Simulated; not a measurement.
# Monolayer Ti2NO2 (M2XT2-fcc type, a generated structure): relaxation and tunnelling images, part 2 of 3

Aim: relax monolayer Ti2NO2 (M2XT2-fcc type, a generated structure), then simulate its STM images at several biases.

DFT PBE+D3(BJ), scalar-relativistic, plane waves, PAW. The steps go on from the part before.

## (4) Relaxing the atoms

Input file input.yaml:

```yaml
crystal:
  lattice:
    - [2.9766524351, 0.0, 0.0]
    - [-1.4883262175, 2.577856627, 0.0]
    - [0.0, 0.0, 21.4261997293]
  atoms:
    - { symbol: Ti, position: [0.3333333333, 0.6666666667, 0.5588697957] }
    - { symbol: Ti, position: [0.6666666667, 0.3333333333, 0.4411302048] }
    - { symbol: "N", position: [0.0, 0.0, 0.5000000001] }
    - { symbol: O, position: [0.6666666667, 0.3333333333, 0.6032894257] }
    - { symbol: O, position: [0.3333333333, 0.6666666667, 0.3967105743] }
basis:
  ecutwfc: 420.0
  fft_grid_basis: typed
kpoints:
  mp_grid: { grid: [12, 12, 1] }
hamiltonian:
  xc: pbe
  dispersion: d3bj
  pseudopotentials: { kind: paw }
scf:
  occupations: { method: gaussian, width: 0.05 }
output:
  forces: true
  eigenvalues: true
efield:
  axis: 3
  dipole_correction: true
  ramp_width: 0.04
relax:
  adjacent_minimum: "off"
  f_tol: 0.04
  max_steps: 40
```

On the command line:

```sh
dft run input.yaml --threads 1 --pin off --max-ram 2211MiB --backend cpu --events-out ev --progress --plain --runs-dir out
```

Log:

```text
Warning: RAYON_NUM_THREADS=1 ignored (pool sized by the plan → 1); use --threads N
Engine: dft, aarch64-unknown-linux-gnu
Pseudopotentials: kind: paw
Pseudopotential: Ti, paw, valence charge 12, recommended cutoff 420 eV (normal), Ti.paw
Pseudopotential: N, paw, valence charge 5, recommended cutoff 420 eV (normal), N.paw
Pseudopotential: O, paw, valence charge 6, recommended cutoff 420 eV (normal), O.paw
Functional definition: PBE
  parameter kappa = 0.804
  parameter beta = 0.06672455060314922
  exchange = pbe_x(kappa = kappa, mu = beta*pi^2/3)
  correlation = pbe_c(beta = beta)
Crystal: 5 atoms, lattice volume = 164.411 Å³
Basis set: ecut = 420 eV, 3131 PW (Γ), exchange–correlation on 40×40×288 points (8 copies of the dense FFT grid, shifted against one another)
Bands: 26, of which v1, the nominal top of the filled ones, is band 21 counted from 1 (20 counted from 0)
Symmetry: 6 space group operations
k-points: 19 of 144 (time reversal used)
Non-local potential: Ti, projectors of the file, l = 0: 3, l = 1: 2, l = 2: 3, l = 3: 1
Non-local potential: N, projectors of the file, l = 0: 2, l = 1: 2, l = 2: 1
Non-local potential: O, projectors of the file, l = 0: 2, l = 1: 2, l = 2: 1
PAW form: soft (Blöchl's): semilocal exchange-correlation on the pseudo side does not see the compensation charge
PAW one-centre angular grid: Ti, 590 points (default); XC on 64 Gauss nodes
PAW one-centre angular grid: N, 110 points (default); XC on 64 Gauss nodes
PAW one-centre angular grid: O, 110 points (default); XC on 64 Gauss nodes
Initial density: superposition of atomic densities (neutral atoms: chi_scale 0, normalization atom), corrected by the library's trained network
Initial wavefunctions: pseudopotential atomic-orbital guess
Functional: x = pbe(κ = 0.804, μ = 0.2195149727645171), c = pbe(β = 0.06672455060314922)
SCF iter   1: F=—  HF=-6526.472023 eV  |F-HF|=—  |Δ(HF+E_count)|=         —  Δρ=4.82e-3  dr2=1.00e-1  ethr=1.77e-3  p=0.000 e·Å  D=4.73e-9 V/Å  ΔV_dip=-0.00 eV  dr2_dipole=4.61e-9  V_vac-E_F(+/−)=5.43/5.43 eV  ⟨swp⟩=6.5  Hψ=2389  notcnv=0
efield: sawtooth ramp at fractional position 0.9800 (placed from the atoms, in the widest stretch of the axis that holds none; the zero of the levels goes with the place), width 0.0400; the density the first Hamiltonian is built on has a dipole p = 0.000 e·Å; the dipole correction subtracts the counter field D = 4.73e-9 V/Å, which shifts the + side's vacuum level by -0.00 eV against the − side's; the planar-averaged density in the ramp window peaks in size at 2.5e-6 e/Å³
preconditioner: auto → LDOS  [insulator: Δε(μ)=0.060 eV  Ē_g=9.181 eV  σ=0.050 eV  W_gap=0.60  n_scr=14 (ndim 8)  ℏωp=14.5 eV  f_vac=0.674  D(μ)=2.33/eV (n_scr^D=10)  ε∞_Penn≈3.5  β→1.0]
SCF iter   2: F=—  HF=-6526.468970 eV  |F-HF|=—  |Δ(HF+E_count)|=   3.05e-3  Δρ=6.09e-3  dr2=8.53e-2  ethr=2.44e-4  p=0.000 e·Å  D=2.10e-6 V/Å  ΔV_dip=-0.00 eV  dr2_dipole=1.08e-8  V_vac-E_F(+/−)=5.90/5.90 eV  ⟨swp⟩=3.2  Hψ=1026  notcnv=0  defer=21
SCF iter   3: F=—  HF=-6526.454542 eV  |F-HF|=—  |Δ(HF+E_count)|=   1.44e-2  Δρ=7.42e-4  dr2=1.11e-3  ethr=2.08e-4  p=-0.000 e·Å  D=-3.54e-6 V/Å  ΔV_dip=0.00 eV  dr2_dipole=1.67e-9  V_vac-E_F(+/−)=5.77/5.77 eV  ⟨swp⟩=2.3  Hψ=764  notcnv=0  defer=21
SCF iter   4: F=—  HF=-6526.454354 eV  |F-HF|=—  |Δ(HF+E_count)|=   1.89e-4  Δρ=2.16e-4  dr2=5.98e-5  ethr=2.72e-6  p=0.000 e·Å  D=4.61e-6 V/Å  ΔV_dip=-0.00 eV  dr2_dipole=2.62e-10  V_vac-E_F(+/−)=5.78/5.78 eV  ⟨swp⟩=3.0  Hψ=923  notcnv=0  defer=21
iter 5 did not close the SCF: its close was put off for the readings that it lacked (scf_convergence_deferred on its scf_iter line)
SCF iter   5: F=-6526.454420 eV  HF=-6526.454411 eV  |F-HF|=8.64e-6  |Δ(HF+E_count)|=   5.75e-5  Δρ=5.54e-5  dr2=2.99e-6  ethr=1.46e-7  p=0.000 e·Å  D=1.25e-6 V/Å  ΔV_dip=-0.00 eV  dr2_dipole=6.28e-11  V_vac-E_F(+/−)=5.78/5.78 eV  ⟨swp⟩=2.8  Hψ=846  notcnv=0  defer=21
SCF iter   6: F=-6526.454420 eV  HF=-6526.454420 eV  |F-HF|=8.52e-7  |Δ(HF+E_count)|=   8.50e-6  Δρ=1.52e-5  dr2=3.68e-7  ethr=7.29e-9  p=-0.000 e·Å  D=-1.17e-9 V/Å  ΔV_dip=0.00 eV  dr2_dipole=3.37e-11  V_vac-E_F(+/−)=5.78/5.78 eV  ⟨swp⟩=9.3  Hψ=2426  notcnv=0
SCF 1 converged in 6 iterations: F = -6526.454420 eV  dr2 = 3.68e-7
relax step   1: F+E_penalty+E_count = -6526.45442043 eV  Δ(F+E_penalty+E_count) = +0.000e0 eV  max|allowed force component| = 2.850e-3 eV/Å  Δτ_max = 0.0000 Å  (6 SCF iters, dr2 threshold 4.00e-5 eV, accepted)
Initial density: handed on by an earlier stage of this run
Initial wavefunctions: those handed on with the density
iter 1 solved again at ethr=9.34e-10 eV; its pass at ethr=3.10e-3 eV (dr2=3.83e-7 eV) is discarded
SCF iter   1: F=—  HF=-6526.454510 eV  |F-HF|=—  |Δ(HF+E_count)|=         —  Δρ=1.52e-5  dr2=3.82e-7  ethr=9.34e-10  p=-0.000 e·Å  D=-1.17e-9 V/Å  ΔV_dip=0.00 eV  dr2_dipole=3.48e-11  V_vac-E_F(+/−)=5.78/5.78 eV  ⟨swp⟩=1.0  Hψ=1444  notcnv=0
efield: sawtooth ramp at fractional position 0.9800 (handed on by an earlier solve), width 0.0400; the density the first Hamiltonian is built on has a dipole p = -0.000 e·Å; the dipole correction subtracts the counter field D = -1.17e-9 V/Å, which shifts the + side's vacuum level by +0.00 eV against the − side's; the planar-averaged density in the ramp window peaks in size at 4.2e-6 e/Å³
preconditioner: auto → LDOS  [insulator: Δε(μ)=0.049 eV  Ē_g=9.161 eV  σ=0.050 eV  W_gap=0.51  n_scr=14 (ndim 8)  ℏωp=14.5 eV  f_vac=0.672  D(μ)=2.45/eV (n_scr^D=10)  ε∞_Penn≈3.5  β→1.0]
SCF iter   2: F=—  HF=-6526.454421 eV  |F-HF|=—  |Δ(HF+E_count)|=   9.00e-5  Δρ=1.43e-5  dr2=3.80e-7  ethr=9.32e-10  p=0.000 e·Å  D=1.18e-7 V/Å  ΔV_dip=-0.00 eV  dr2_dipole=6.36e-12  V_vac-E_F(+/−)=5.78/5.78 eV  ⟨swp⟩=2.4  Hψ=910  notcnv=0
SCF iter   3: F=-6526.454421 eV  HF=-6526.454421 eV  |F-HF|=4.46e-8  |Δ(HF+E_count)|=   8.97e-8  Δρ=4.11e-6  dr2=2.94e-8  ethr=2.44e-10  p=0.000 e·Å  D=5.06e-8 V/Å  ΔV_dip=-0.00 eV  dr2_dipole=1.78e-12  V_vac-E_F(+/−)=5.78/5.78 eV  ⟨swp⟩=4.2  Hψ=2185  notcnv=0
SCF 2 converged in 3 iterations: F = -6526.454421 eV  dr2 = 2.94e-8
relax step   2: F+E_penalty+E_count = -6526.45442064 eV  Δ(F+E_penalty+E_count) = -2.072e-7 eV  max|allowed force component| = 2.854e-3 eV/Å  Δτ_max = 0.0000 Å  (3 SCF iters, accepted)
SCF converged after 3 iterations
Free energy (F): -6526.454421 eV
Harris-Foulkes:  -6526.454421 eV  (|F-HF|=4.46e-8)
Internal energy: -6526.451363 eV  (E = F + TS)
E sigma→0 (E₀):  -6526.452892 eV
Entropy (-TS):   -0.003058 eV (-0.612 meV/atom)
Fermi energy:    0.054610 eV
Dipole field:    D = -0.000002 V/Å  (p = -0.000002 e·Å, saw-weighted, corrected)
Work function:   Φ+ = 5.7792 eV   Φ− = 5.7791 eV
Levels:          The Fermi level and band energies are counted from a zero that moves with the ramp; work functions are not
--- Per-component energies (eV) ---
  E_band       = -838.531216
  E_kinetic    = 1029.568144
  E_local      = -41193.023717  (includes V_loc(G=0)·N_el)
  E_nonlocal   = 150.378097
  E_hartree    = 20057.274567
  E_xc         = -406.017982
  E_vxc        = -513.224756  (∫ρ·V_xc dr)
  E_paw        = -2535.109985  (= ΣΔE_a)
  E_vpaw       = -426.787413  (= ΣTr[D̂ρ^β])
  E_aug_tail   = 0.005274  (compensation charges beyond the density's cutoff)
  E_efield     = 0.000000  (sawtooth field / dipole correction)
  E_vefield    = 0.000000  (∫n·V_field dr)
  E_ewald      = 16371.679601
  E_disp       = -1.205361  (pairwise vdW)
  E_smearing   = -0.003058  (= −TS)
  E_closure    = -0.000000  (closes the sum)
  Σ components = -6526.454421   (vs F -6526.454421, Δ=0.00e0)
--- Forces (eV/Å), atoms counted from 1 ---
  atom   1  Ti    -0.00000000     0.00000000     0.00285159
  atom   2  Ti     0.00000000    -0.00000000    -0.00285384
  atom   3  N     -0.00000000     0.00000000     0.00000169
  atom   4  O     -0.00000000     0.00000000    -0.00176248
  atom   5  O      0.00000000    -0.00000000     0.00176388
  max |Σ_I F_I| component: 8.42e-7 eV/Å
--- Band table (eV; the first three rows and the last of 19) ---
  k-point 0: bands = ["-58.1563", "-58.1170", "-34.5673", "-34.2888", "-34.1882", "-34.1882", "-34.1673", "-34.1673", "-19.3131", "-19.0981", "-15.5728", "-6.8858", "-5.6980", "-5.6980", "-5.0055", "-4.8796", "-4.8796", "-2.7537", "-2.2281", "-2.2281", "0.0806", "0.0806", "0.8312", "1.0257", "1.0257", "2.2741"]
  k-point 1: bands = ["-58.1508", "-58.1127", "-34.5547", "-34.2994", "-34.2150", "-34.2046", "-34.1982", "-34.1728", "-19.2504", "-19.0620", "-15.5725", "-6.8160", "-5.7865", "-5.6353", "-5.0896", "-4.8457", "-4.8235", "-2.7548", "-2.5699", "-2.4705", "0.1660", "0.3362", "0.6829", "1.0444", "1.2976", "2.2111"]
  k-point 2: bands = ["-58.1357", "-58.1011", "-34.5205", "-34.3716", "-34.3127", "-34.2358", "-34.2240", "-34.1891", "-19.0910", "-18.9678", "-15.5509", "-6.6622", "-5.9002", "-5.4725", "-5.3968", "-4.7641", "-4.4750", "-3.7900", "-2.9294", "-2.4734", "0.0092", "0.7218", "0.9190", "1.2478", "1.5792", "2.0704"]
  k-point 18: bands = ["-58.0539", "-58.0539", "-34.6187", "-34.6187", "-34.5738", "-34.4731", "-34.2680", "-34.2680", "-18.5832", "-18.5832", "-14.9711", "-6.2767", "-6.2767", "-5.7573", "-5.7415", "-5.0862", "-4.3499", "-4.3499", "-3.7617", "-3.7617", "0.6426", "1.0609", "1.0609", "1.8655", "1.9910", "1.9910"]
--- Relaxed structure (2 steps of the walk, 2 accepted, 0 SCFs on fresh bases) ---
  F+E_penalty+E_count = -6526.45442064 eV   max|allowed force component| = 2.854e-3 eV/Å
  atoms:
    - { symbol: Ti, position: [0.33333333333333326, 0.6666666666666666, 0.5588697956999998] }
    - { symbol: Ti, position: [0.6666666666666666, 0.3333333333333333, 0.4411302047999999] }
    - { symbol: N, position: [0.0, 0.0, 0.5000000001] }
    - { symbol: O, position: [0.6666666666666666, 0.3333333333333333, 0.6032894257] }
    - { symbol: O, position: [0.33333333333333326, 0.6666666666666666, 0.3967105742999999] }
```

Run time: 28 s. Hardware: 1 thread of Arm Neoverse N1, shared host; peak memory 0.37 GiB.

Step by step:

| step | energy from step 1 (eV/cell) | largest force component (eV/Å) |
| --- | --- | --- |
| 1 | 0.0000 | 0.0029 |
| 2 | 0.0000 | 0.0029 |

Step 1 is the start.

This gives work function 5.78 eV.

## (5) Densities by energy window

The windows are in eV from the zero of bias; a denser mesh resolves them.

Edit input.yaml of step 4 so:

```diff
@@ -15,3 +15,3 @@
 kpoints:
-  mp_grid: { grid: [12, 12, 1] }
+  mp_grid: { grid: [27, 27, 1] }
 hamiltonian:
@@ -25,2 +25,16 @@
   eigenvalues: true
+  band_densities:
+    - { e_range: [-2.0, -1.0] }
+    - { e_range: [-1.0, -0.5] }
+    - { e_range: [-0.5, -0.25] }
+    - { e_range: [-0.25, 0.0] }
+    - { e_range: [0.0, 0.25] }
+    - { e_range: [0.25, 0.5] }
+    - { e_range: [0.5, 1.0] }
+    - { e_range: [1.0, 1.5] }
+  band_residual_tolerance: 1.0e-05
+  write_potential: true
+  elf: true
+  write_density: true
+  volumetric_format: npy
 efield:
@@ -29,5 +43,7 @@
   ramp_width: 0.04
-relax:
-  adjacent_minimum: "off"
-  f_tol: 0.04
-  max_steps: 40
+checkpoint:
+  read: start.run
+  write: ck
+  compress: false
+  write_wavefunctions: false
+  write_every: 100000
```

On the command line:

```sh
dft run input.yaml --threads 1 --pin off --max-ram 2211MiB --backend cpu --events-out ev --progress --plain --runs-dir out
```

Log:

```text
Warning: RAYON_NUM_THREADS=1 ignored (pool sized by the plan → 1); use --threads N
[... 10 set-up lines as earlier in the session ...]
Crystal: 5 atoms, lattice volume = 164.411 Å³
Basis set: ecut = 420 eV, 3131 PW (Γ), exchange–correlation on 40×40×288 points (8 copies of the dense FFT grid, shifted against one another)
Bands: 26, of which v1, the nominal top of the filled ones, is band 21 counted from 1 (20 counted from 0)
[... 1 set-up line as earlier in the session ...]
k-points: 75 of 729 (time reversal used)
[... 7 set-up lines as earlier in the session ...]
Initial density: read from a saved state, or passed on in memory by an earlier SCF of this step, an earlier step, the calling program or the single point that the run made first
[... 2 set-up lines as earlier in the session ...]
iter 1 solved again at ethr=1.04e-7 eV; its pass at ethr=3.10e-3 eV (dr2=4.26e-5 eV) is discarded
SCF iter   1: F=—  HF=-6526.450652 eV  |F-HF|=—  |Δ(HF+E_count)|=         —  Δρ=2.72e-4  dr2=8.67e-5  ethr=1.04e-7  p=0.000 e·Å  D=5.06e-8 V/Å  ΔV_dip=-0.00 eV  dr2_dipole=2.13e-12  V_vac-E_F(+/−)=5.78/5.78 eV  ⟨swp⟩=5.1  Hψ=17319  notcnv=0
efield: sawtooth ramp at fractional position 0.9800 (handed on by an earlier solve), width 0.0400; the density the first Hamiltonian is built on has a dipole p = 0.000 e·Å; the dipole correction subtracts the counter field D = 5.06e-8 V/Å, which shifts the + side's vacuum level by -0.00 eV against the − side's; the planar-averaged density in the ramp window peaks in size at 4.1e-6 e/Å³
eigensolver tolerance schedule calibrated: the retry pair's looser diagonalisation under-reported the residual by θ = 0.51 (0.11/decade); ethr = c·dr2/N_el runs at the constant in force after the calibration composes with the one it found (an armed cap, an earlier calibration), c = 7.7e-2
preconditioner: auto → LDOS  [metal: Δε(μ)=0.018 eV  Ē_g=9.164 eV  σ=0.050 eV  W_gap=0.19  n_scr=14 (ndim 8)  ℏωp=14.5 eV  f_vac=0.672  D(μ)=3.84/eV (n_scr^D=14)  β→1.0]
SCF iter   2: F=—  HF=-6526.450549 eV  |F-HF|=—  |Δ(HF+E_count)|=   1.03e-4  Δρ=6.50e-5  dr2=7.89e-6  ethr=1.04e-7  p=-0.000 e·Å  D=-1.79e-8 V/Å  ΔV_dip=0.00 eV  dr2_dipole=5.12e-13  V_vac-E_F(+/−)=5.79/5.79 eV  ⟨swp⟩=2.0  Hψ=2738  notcnv=0
SCF iter   3: F=—  HF=-6526.450554 eV  |F-HF|=—  |Δ(HF+E_count)|=   5.22e-6  Δρ=4.73e-5  dr2=3.16e-6  ethr=1.49e-8  p=0.000 e·Å  D=8.04e-8 V/Å  ΔV_dip=-0.00 eV  dr2_dipole=2.41e-13  V_vac-E_F(+/−)=5.79/5.79 eV  ⟨swp⟩=3.3  Hψ=4143  notcnv=0
SCF iter   4: F=-6526.450555 eV  HF=-6526.450554 eV  |F-HF|=3.41e-7  |Δ(HF+E_count)|=   1.06e-7  Δρ=5.86e-6  dr2=6.55e-8  ethr=1.89e-10  p=0.000 e·Å  D=3.92e-8 V/Å  ΔV_dip=-0.00 eV  dr2_dipole=1.14e-13  V_vac-E_F(+/−)=5.79/5.79 eV  ⟨swp⟩=18.1  Hψ=20175  notcnv=0
SCF 1 converged in 4 iterations: F = -6526.450555 eV  dr2 = 6.55e-8
NSCF: frozen V_eff on 70 k-points
efield: sawtooth ramp at fractional position 0.9800 (kept from the solve that this one continues, or follows in the run), width 0.0400; the density the first Hamiltonian is built on has a dipole p = 0.000 e·Å; the dipole correction subtracts the counter field D = 3.92e-8 V/Å, which shifts the + side's vacuum level by -0.00 eV against the − side's; the planar-averaged density in the ramp window peaks in size at 4.1e-6 e/Å³
WARN: The output density's exchange-correlation potential varies sharply where the density is thin. Do not read a vacuum level from v_tot or v_xc, or from such a field of the output density. On a cell that repeats whose density bears no net charge and no dipole along the vacuum's axis use v_es (v_loc + v_h of the components); under efield.dipole_correction with no amplitude use v_es + v_field, which holds any external_charges[].barrier, or the levels of the report's work_function block, which leave it out; under a non-zero efield.amplitude the vacuum is tilted and has no level; on a cell that repeats and bears such a dipole with no correction it is tilted too, and efield.dipole_correction with no amplitude gives each side of its ramp a level where efield: is served; in a cell that repeats whose density bears a net charge (total_charge, or a fill off its count) it is curved and has none; of a slab under crystal.periodic whose density bears no net charge use v_es, which has a level on each side, short of where the two are joined; of another it falls or rises all the way out and has none; of a slab beside external_charges read slab_vacuum_level instead, which it has where they leave it neutral. The grid or the basis barely resolves most such structure, and the values can differ between equally converged runs; as a rule a tighter scf.convergence.dr2_threshold does not remove it. Where the density itself ripples (under the LDA too) a higher basis.ecutwfc lessens it. The files hold the spikes' plane waves up to the density's cutoff. Files: v_tot_of_output_density and the like, and their columns of v_z.tsv (output.write_potential); v_xc_of_output_density and the like, and their columns of v_comp_z.tsv (output.write_potential_components). Measured: with its Gaussian average of σ = 0.25 Å subtracted twice, the exchange-correlation potential is over 0.1 eV at 102 of the grid points where the equally averaged density (valence and model cores) is under 1e-3 e/Å³, and 0.244 eV at the most among them, at an averaged density of 4.4e-7 e/Å³. The input density's (outcome.potential() and, of a run that writes arrays, v_tot and v_xc) is over 0.1 eV, so measured, at 2656 points of its own thin density, 0.197 eV at the most. See output.write_potential in the manual, Limitations
SCF converged after 4 iterations
Free energy (F): -6526.450555 eV
Harris-Foulkes:  -6526.450554 eV  (|F-HF|=3.41e-7)
Internal energy: -6526.445753 eV  (E = F + TS)
E sigma→0 (E₀):  -6526.448154 eV
Entropy (-TS):   -0.004802 eV (-0.960 meV/atom)
Fermi energy:    0.047959 eV
Dipole field:    D = -0.000000 V/Å  (p = -0.000000 e·Å, saw-weighted, corrected)
Work function:   Φ+ = 5.7874 eV   Φ− = 5.7874 eV
Levels:          The Fermi level and band energies are counted from a zero that moves with the ramp; work functions are not
--- Per-component energies (eV) ---
  E_band       = -838.707424
  E_kinetic    = 1029.575121
  E_local      = -41192.801035  (includes V_loc(G=0)·N_el)
  E_nonlocal   = 150.357899
  E_hartree    = 20057.062969
  E_xc         = -406.017746
  E_vxc        = -513.224425  (∫ρ·V_xc dr)
  E_paw        = -2535.102474  (= ΣΔE_a)
  E_vpaw       = -426.774355  (= ΣTr[D̂ρ^β])
  E_aug_tail   = 0.005274  (compensation charges beyond the density's cutoff)
  E_efield     = 0.000000  (sawtooth field / dipole correction)
  E_vefield    = 0.000000  (∫n·V_field dr)
  E_ewald      = 16371.679601
  E_disp       = -1.205361  (pairwise vdW)
  E_smearing   = -0.004802  (= −TS)
  E_closure    = 0.000000  (closes the sum)
  Σ components = -6526.450555   (vs F -6526.450555, Δ=0.00e0)
--- Forces (eV/Å), atoms counted from 1 ---
  atom   1  Ti    -0.00000000     0.00000000    -0.00417135
  atom   2  Ti     0.00000000    -0.00000000     0.00417055
  atom   3  N     -0.00000000     0.00000000     0.00000040
  atom   4  O     -0.00000000     0.00000000     0.01108727
  atom   5  O      0.00000000    -0.00000000    -0.01108666
  max |Σ_I F_I| component: 2.01e-7 eV/Å
--- Band table (eV; the first three rows and the last of 75) ---
  k-point 0: bands = ["-58.1638", "-58.1245", "-34.5744", "-34.2960", "-34.1954", "-34.1954", "-34.1745", "-34.1745", "-19.3148", "-19.0996", "-15.5763", "-6.8889", "-5.7015", "-5.7015", "-5.0073", "-4.8823", "-4.8823", "-2.7556", "-2.2305", "-2.2305", "0.0746", "0.0746", "0.8254", "1.0197", "1.0197", "2.2680"]
  k-point 1: bands = ["-58.1626", "-58.1236", "-34.5719", "-34.2974", "-34.2012", "-34.1975", "-34.1824", "-34.1756", "-19.3020", "-19.0922", "-15.5765", "-6.8744", "-5.7234", "-5.6887", "-4.9697", "-4.9276", "-4.8752", "-2.7133", "-2.3437", "-2.2845", "0.1092", "0.1325", "0.7494", "1.0214", "1.1109", "2.2551"]
  k-point 2: bands = ["-58.1594", "-58.1211", "-34.5645", "-34.3037", "-34.2169", "-34.2047", "-34.2034", "-34.1788", "-19.2648", "-19.0708", "-15.5764", "-6.8330", "-5.7751", "-5.6515", "-5.0552", "-4.8588", "-4.8551", "-2.6726", "-2.5872", "-2.4280", "0.1584", "0.2839", "0.6784", "1.0323", "1.2556", "2.2177"]
  k-point 74: bands = ["-58.0613", "-58.0613", "-34.6258", "-34.6258", "-34.5809", "-34.4803", "-34.2752", "-34.2752", "-18.5846", "-18.5846", "-14.9747", "-6.2811", "-6.2811", "-5.7594", "-5.7436", "-5.0903", "-4.3515", "-4.3515", "-3.7633", "-3.7633", "0.6365", "1.0540", "1.0540", "1.8597", "1.9854", "1.9854"]
--- Band densities, each state counted as filled ---
  window                                       electrons  max residual (eV)  cut levels
  e_range: [-2, -1]                             0.000000                  -           0
  e_range: [-1, -0.5]                           0.000000                  -           0
  e_range: [-0.5, -0.25]                        0.378601             3.2e-9           0
  e_range: [-0.25, 0]                           0.641975             5.2e-9           0
  e_range: [0, 0.25]                            0.746228             3.5e-6           0
  e_range: [0.25, 0.5]                          0.378601             2.6e-6           0
  e_range: [0.5, 1]                             0.984911             2.9e-6           0
  e_range: [1, 1.5]                             3.517147             3.1e-6           0
```

It took 2.1 min on 1 thread of Arm Neoverse N1, shared host; peak memory 0.53 GiB.

Read from this run: work function 5.79 eV.

band_densities.tsv:

```
# window	n_electrons	max_residual_ev	n_cut_levels
# fermi_ev = 0.047959
# range_zeros_ev = 0.047959
# range_zeros_ev: from where a range's energies are measured, in spin up and in spin down where the run solves two channels
e_range_-2_-1	0.000000	-	0
e_range_-1_-0.5	0.000000	-	0
e_range_-0.5_-0.25	0.378601	3.195e-9	0
e_range_-0.25_0	0.641975	5.150e-9	0
e_range_0_0.25	0.746228	3.473e-6	0
e_range_0.25_0.5	0.378601	2.600e-6	0
e_range_0.5_1	0.984911	2.850e-6	0
e_range_1_1.5	3.517147	3.054e-6	0
```

(Part 2 of 3 ends here.)
